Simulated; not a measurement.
# P2O5: the cost of one run

Computed with an electronic-structure code (DFT PBE, scalar-relativistic, plane waves, PAW, unless a step's input says otherwise).

## (1) Starting point

Symmetry: I-4, No. 82, tetragonal system. The conventional cell has a = 4.534 Å, b = 4.534 Å, c = 7.812 Å, α = 90.00°, β = 90.00°, γ = 90.00°. Around O (site symmetry 1) lie 1 P at 1.39 Å. O (site symmetry -4) has 2 P at 1.63 Å as nearest neighbours.

As a file:

```xyz
7
Lattice="-2.2672 2.2672 3.9059 2.2672 -2.2672 3.9059 2.2672 2.2672 -3.9059" Properties=species:S:1:pos:R:3 pbc="T T T"
P     0.0000    0.0000    2.2803
P     0.0000    0.0000    5.5314
O     3.1225    1.1764   -1.7452
O     1.0908    0.8552    5.6510
O     1.1764    1.4120    1.7452
O    -0.8552    1.0908    2.1607
O     0.0000    0.0000    3.9059
```

A structure generator made this guess: 5-connected net, bridging atoms on its edges, bridges bent (I-4, No. 82). Lengths come from tabulated atomic sizes and are only a guess.

## (2) Probe: one point on a coarse mesh

input.yaml reads:

```yaml
crystal:
  lattice:
    - [-2.26724883, 2.26724883, 3.90587159]
    - [2.26724883, -2.26724883, 3.90587159]
    - [2.26724883, 2.26724883, -3.90587159]
  atoms:
    - { symbol: P, position: [0.29190758, 0.29190758, 0.0] }
    - { symbol: P, position: [0.70809242, 0.70809242, 0.0] }
    - { symbol: O, position: [0.0360337, 0.46520194, 0.94804282] }
    - { symbol: O, position: [0.91200912, 0.9639663, 0.42916824] }
    - { symbol: O, position: [0.53479806, 0.48284088, 0.57083176] }
    - { symbol: O, position: [0.51715912, 0.08799088, 0.05195718] }
    - { symbol: O, position: [0.5, 0.5, 0.0] }
basis:
  ecutwfc: 420
kpoints:
  mp_grid: { grid: [6, 6, 6] }
hamiltonian:
  xc: pbe
scf:
  occupations: { method: gaussian, width: 0.1 }
  lower_state_search: "off"
output:
  forces: true
  stress: true
  eigenvalues: true
```

Launch:

```bash
$ dft run input.yaml --threads 1 --pin off --max-ram 2560MiB --backend cpu --events-out ev --progress --plain --runs-dir out
```

What time and memory should one allow on 1 thread of Arm Neoverse V1, shared host?

About 9.1 s, with a peak of 0.32 GiB.
